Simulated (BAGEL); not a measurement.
# triplet BCNClOF at 5 levels

Wanted: a comparison of 5 runs (UHF/STO-3G, UHF/3-21G, ROHF/6-31G*, ROHF/cc-pVDZ, UHF/cc-pVDZ) of triplet BCNClOF. 

The results are computed with BAGEL 1.2.2.

### 1 The structure to begin with

The species is BCNClOF (6 atoms), meant as a triplet with charge 0. SMILES of the parent species: `O=C=NB(F)Cl`. Geometry: relaxed at PBE0-D4/def2-TZVP. This is one conformer, not always the lowest. That shape belongs to the parent species and isn't relaxed for this state.

Bond lengths: O1–C2 1.156 Å, C2–N3 1.204 Å, N3–B4 1.411 Å, B4–F5 1.314 Å, B4–Cl6 1.751 Å. Angles: O1–C2–N3 175.5°, C2–N3–B4 144.0°, N3–B4–F5 119.1°, N3–B4–Cl6 122.4°, F5–B4–Cl6 118.5°.

### 2 The energy at UHF/STO-3G (density fitting with qzvpp-jkfit) (run 1)

Contents of hf.json:

```json
{ "bagel": [

{
  "title": "molecule",
  "basis": "sto-3g",
  "df_basis": "qzvpp-jkfit",
  "angstrom": "true",
  "geometry": [
    { "atom": "O", "xyz": [      -1.302300,      -2.201900,       0.522300 ] },
    { "atom": "C", "xyz": [      -0.638500,      -1.256000,       0.487600 ] },
    { "atom": "N", "xyz": [       0.081500,      -0.292400,       0.538600 ] },
    { "atom": "B", "xyz": [       0.530100,       0.836400,      -0.179100 ] },
    { "atom": "F", "xyz": [       1.398800,       1.646900,       0.382500 ] },
    { "atom": "Cl", "xyz": [      -0.027600,       1.203000,      -1.798000 ] }
  ]
},

{ "title": "uhf", "nopen": 2 },

{ "title": "print", "file": "orbitals.molden", "orbitals": "true" }

]}
```

Command:

```console
$ BAGEL_NUM_THREADS=1 BAGEL hf.json > hf.out
```

What it wrote:

```text
* using 1 threads per process

  ===============================================================
  ===============================================================

  *** Geometry ***

  { "atom" : "O", "xyz" : [     -2.460990,     -4.160988,      0.987004 ] },
  { "atom" : "C", "xyz" : [     -1.206590,     -2.373496,      0.921430 ] },
  { "atom" : "N", "xyz" : [      0.154013,     -0.552556,      1.017806 ] },
  { "atom" : "B", "xyz" : [      1.001744,      1.580567,     -0.338450 ] },
  { "atom" : "F", "xyz" : [      2.643349,      3.112190,      0.722820 ] },
  { "atom" : "Cl", "xyz" : [     -0.052156,      2.273341,     -3.397728 ] },

  Number of auxiliary basis functions:      509

  Since a DF basis is specified, we compute 2- and 3-index integrals:
    o Being stored without compression. Storage requirement is 0.005 GB

  Number of basis functions:       34
  Number of electrons      :       52

    * METHOD: MOLECULE                             0.17

  *** Open-shell HF ***

  === Nuclear Repulsion ===
   238.3272797737

      * DIIS with orbital gradients will be used.

  === UHF iteration (sto-3g) ===
      0       -741.73341152          0.03566274           0.05
      1       -741.85114911          0.01979366           0.04
      2       -741.87585863          0.01138905           0.04
      3       -741.88876240          0.00267492           0.04
      4       -741.89170978          0.00175069           0.04
      5       -741.89337291          0.00104774           0.04
      6       -741.89413101          0.00050970           0.04
      7       -741.89432837          0.00022550           0.05
      8       -741.89435524          0.00010490           0.05
      9       -741.89436357          0.00004200           0.05
     10       -741.89436508          0.00002357           0.05
     11       -741.89436558          0.00001263           0.05
     12       -741.89436577          0.00000632           0.04
     13       -741.89436580          0.00000237           0.04
     14       -741.89436580          0.00000123           0.04
     15       -741.89436581          0.00000081           0.05
[... 38 lines of this table left out ...]
     54       -741.89436579          0.00000002           0.04
     55       -741.89436579          0.00000002           0.04
     56       -741.89436579          0.00000002           0.04
     57       -741.89436579          0.00000002           0.04
     58       -741.89436579          0.00000002           0.04
     59       -741.89436579          0.00000001           0.04
     60       -741.89436579          0.00000001           0.05
     61       -741.89436579          0.00000000           0.04
    * SCF iteration converged.

    * S^2 (UHF) is 2.0095

    * Permanent dipole moment:
           (    0.073432,     0.520255,    -0.593310) a.u.

    * METHOD: UHF                                  2.84

    * METHOD: PRINT                                0.00

  ===============================================================
```

Run time: 3.3 s. Hardware: 1 thread of Intel Xeon 6975P-C (Granite Rapids), shared host; peak memory 0.08 GiB.

### 3 The energy at UHF/3-21G (density fitting with qzvpp-jkfit) (run 2)

Contents of input.json:

```json
{ "bagel" : [

{
  "title" : "molecule",
  "basis" : "3-21g",
  "df_basis" : "qzvpp-jkfit",
  "angstrom" : true,
  "geometry" : [
    { "atom" : "O", "xyz" : [   -1.302300,   -2.201900,    0.522300 ] },
    { "atom" : "C", "xyz" : [   -0.638500,   -1.256000,    0.487600 ] },
    { "atom" : "N", "xyz" : [    0.081500,   -0.292400,    0.538600 ] },
    { "atom" : "B", "xyz" : [    0.530100,    0.836400,   -0.179100 ] },
    { "atom" : "F", "xyz" : [    1.398800,    1.646900,    0.382500 ] },
    { "atom" : "Cl", "xyz" : [   -0.027600,    1.203000,   -1.798000 ] }
  ]
},
{ "title" : "uhf", "nopen" : 2 },
{ "title" : "print", "file" : "orbitals.molden", "orbitals" : true }

]}
```

Command:

```console
$ BAGEL_NUM_THREADS=1 BAGEL input.json > input.out
```

What it wrote:

```text
* using 1 threads per process

  ===============================================================
  ===============================================================

  *** Geometry ***

  { "atom" : "O", "xyz" : [     -2.460990,     -4.160988,      0.987004 ] },
  { "atom" : "C", "xyz" : [     -1.206590,     -2.373496,      0.921430 ] },
  { "atom" : "N", "xyz" : [      0.154013,     -0.552556,      1.017806 ] },
  { "atom" : "B", "xyz" : [      1.001744,      1.580567,     -0.338450 ] },
  { "atom" : "F", "xyz" : [      2.643349,      3.112190,      0.722820 ] },
  { "atom" : "Cl", "xyz" : [     -0.052156,      2.273341,     -3.397728 ] },

  Number of auxiliary basis functions:      509

  Since a DF basis is specified, we compute 2- and 3-index integrals:
    o Being stored without compression. Storage requirement is 0.014 GB

  Number of basis functions:       58
  Number of electrons      :       52

    * METHOD: MOLECULE                             0.18

  *** Open-shell HF ***

  === Nuclear Repulsion ===
   238.3272797737

      * DIIS with orbital gradients will be used.

  === UHF iteration (3-21g) ===
      0       -746.71448690          0.04672765           0.09
      1       -746.82954091          0.03389465           0.09
      2       -746.86797420          0.02560783           0.09
      3       -746.90898592          0.00306703           0.08
      4       -746.91389513          0.00199554           0.09
      5       -746.91874218          0.00130095           0.09
      6       -746.92108663          0.00087411           0.09
      7       -746.92244579          0.00060908           0.09
      8       -746.92309430          0.00031634           0.09
      9       -746.92325339          0.00016115           0.08
     10       -746.92327980          0.00008950           0.09
     11       -746.92328493          0.00004020           0.10
     12       -746.92328594          0.00001745           0.09
     13       -746.92328638          0.00001039           0.09
     14       -746.92328655          0.00000666           0.08
     15       -746.92328664          0.00000444           0.09
[... 46 lines of this table left out ...]
     62       -746.92328670          0.00000002           0.10
     63       -746.92328670          0.00000002           0.10
     64       -746.92328670          0.00000002           0.10
     65       -746.92328670          0.00000002           0.10
     66       -746.92328670          0.00000002           0.09
     67       -746.92328670          0.00000002           0.09
     68       -746.92328670          0.00000002           0.09
     69       -746.92328670          0.00000001           0.09
    * SCF iteration converged.

    * S^2 (UHF) is 2.1444

    * Permanent dipole moment:
           (    0.181857,     0.663018,    -0.582379) a.u.

    * METHOD: UHF                                  6.42

    * METHOD: PRINT                                0.01

  ===============================================================
```

Wall time 6.9 s (1 thread of Intel Xeon 6975P-C (Granite Rapids), shared host); peak memory 0.097 GiB.

Runs 3 to 4 aren't shown in full; the table further down has their settings and results.

### 4 A single-point energy at UHF/cc-pVDZ (density fitting with qzvpp-jkfit) (run 5)

Contents of input.json:

```json
{ "bagel": [

{
  "title": "molecule",
  "basis": "cc-pvdz.json",
  "df_basis": "qzvpp-jkfit",
  "angstrom": true,
  "geometry": [
    { "atom": "O", "xyz": [      -1.302300,      -2.201900,       0.522300 ] },
    { "atom": "C", "xyz": [      -0.638500,      -1.256000,       0.487600 ] },
    { "atom": "N", "xyz": [       0.081500,      -0.292400,       0.538600 ] },
    { "atom": "B", "xyz": [       0.530100,       0.836400,      -0.179100 ] },
    { "atom": "F", "xyz": [       1.398800,       1.646900,       0.382500 ] },
    { "atom": "Cl", "xyz": [      -0.027600,       1.203000,      -1.798000 ] }
  ]
},

{ "title": "uhf", "charge": 0, "nopen": 2 },

{ "title": "print", "file": "orbitals.molden", "orbitals": true }

]}
```

The basis set cc-pVDZ is read from a file made from the Basis Set Exchange's data (not shown).

Command:

```console
$ BAGEL_NUM_THREADS=1 BAGEL input.json > input.out
```

What it wrote:

```text
* using 1 threads per process

  ===============================================================
  ===============================================================

  *** Geometry ***

  { "atom" : "O", "xyz" : [     -2.460990,     -4.160988,      0.987004 ] },
  { "atom" : "C", "xyz" : [     -1.206590,     -2.373496,      0.921430 ] },
  { "atom" : "N", "xyz" : [      0.154013,     -0.552556,      1.017806 ] },
  { "atom" : "B", "xyz" : [      1.001744,      1.580567,     -0.338450 ] },
  { "atom" : "F", "xyz" : [      2.643349,      3.112190,      0.722820 ] },
  { "atom" : "Cl", "xyz" : [     -0.052156,      2.273341,     -3.397728 ] },

  Number of auxiliary basis functions:      509

  Since a DF basis is specified, we compute 2- and 3-index integrals:
    o Being stored without compression. Storage requirement is 0.032 GB

  Number of basis functions:       88
  Number of electrons      :       52

    * METHOD: MOLECULE                             0.20

  *** Open-shell HF ***

  === Nuclear Repulsion ===
   238.3272797737

      * DIIS with orbital gradients will be used.

  === UHF iteration (cc-pvdz.json) ===
      0       -750.47854406          0.02924076           0.15
      1       -750.62639164          0.02183029           0.16
      2       -750.68204322          0.01446336           0.16
      3       -750.73036974          0.00249539           0.14
      4       -750.73690150          0.00203157           0.14
      5       -750.74291477          0.00152886           0.14
      6       -750.74991833          0.00085988           0.15
      7       -750.75177042          0.00062665           0.15
      8       -750.75324468          0.00049789           0.15
      9       -750.75377066          0.00030363           0.15
     10       -750.75407959          0.00018973           0.15
     11       -750.75420344          0.00012007           0.15
     12       -750.75424845          0.00006656           0.16
     13       -750.75425425          0.00003976           0.16
     14       -750.75425787          0.00002619           0.16
     15       -750.75425963          0.00001345           0.16
[... 43 lines of this table left out ...]
     59       -750.75426067          0.00000004           0.18
     60       -750.75426067          0.00000003           0.15
     61       -750.75426067          0.00000003           0.14
     62       -750.75426067          0.00000003           0.15
     63       -750.75426067          0.00000003           0.15
     64       -750.75426067          0.00000002           0.15
     65       -750.75426067          0.00000002           0.16
     66       -750.75426067          0.00000001           0.16
    * SCF iteration converged.

    * S^2 (UHF) is 2.1354

    * Permanent dipole moment:
           (    0.207612,     0.586543,    -0.423070) a.u.

    * METHOD: UHF                                 10.55

    * METHOD: PRINT                                0.01

  ===============================================================
```

It took 11 s on 1 thread of Intel Xeon 6975P-C (Granite Rapids), shared host; peak memory 0.13 GiB.

### 5 All runs side by side

```csv
run,level,energy (Eh),dipole moment (D),⟨S²⟩,wall time
1,UHF/STO-3G (density fitting with qzvpp-jkfit),-741.894366,2.01,2.010,3.3 s
2,UHF/3-21G (density fitting with qzvpp-jkfit),-746.923287,2.29,2.144,6.9 s
3,"ROHF/6-31G* (density fitting with qzvpp-jkfit, spherical functions)",-750.692127,1.11,2.000,7.2 s
4,ROHF/cc-pVDZ (density fitting with qzvpp-jkfit),-750.736466,1.05,2.000,9.3 s
5,UHF/cc-pVDZ (density fitting with qzvpp-jkfit),-750.754261,1.91,2.135,11 s
```

### 6 Outcome

| quantity | value |
| --- | --- |
| run 5: total energy | -750.75426 Eh |
| run 5: dipole moment | 1.91 D |
| run 5: ⟨S²⟩ | 2.135 |

In words: The dipole moment (its size) runs from 1.05 D (ROHF/cc-pVDZ) to 2.29 D (UHF/3-21G). The two ends differ in method and basis. In run 1 the basis is minimal, so the values are rough. Spin contamination of the reference: run 2 ⟨S²⟩ = 2.14, run 5 ⟨S²⟩ = 2.14. All runs together took 38 s, the longest 11 s.
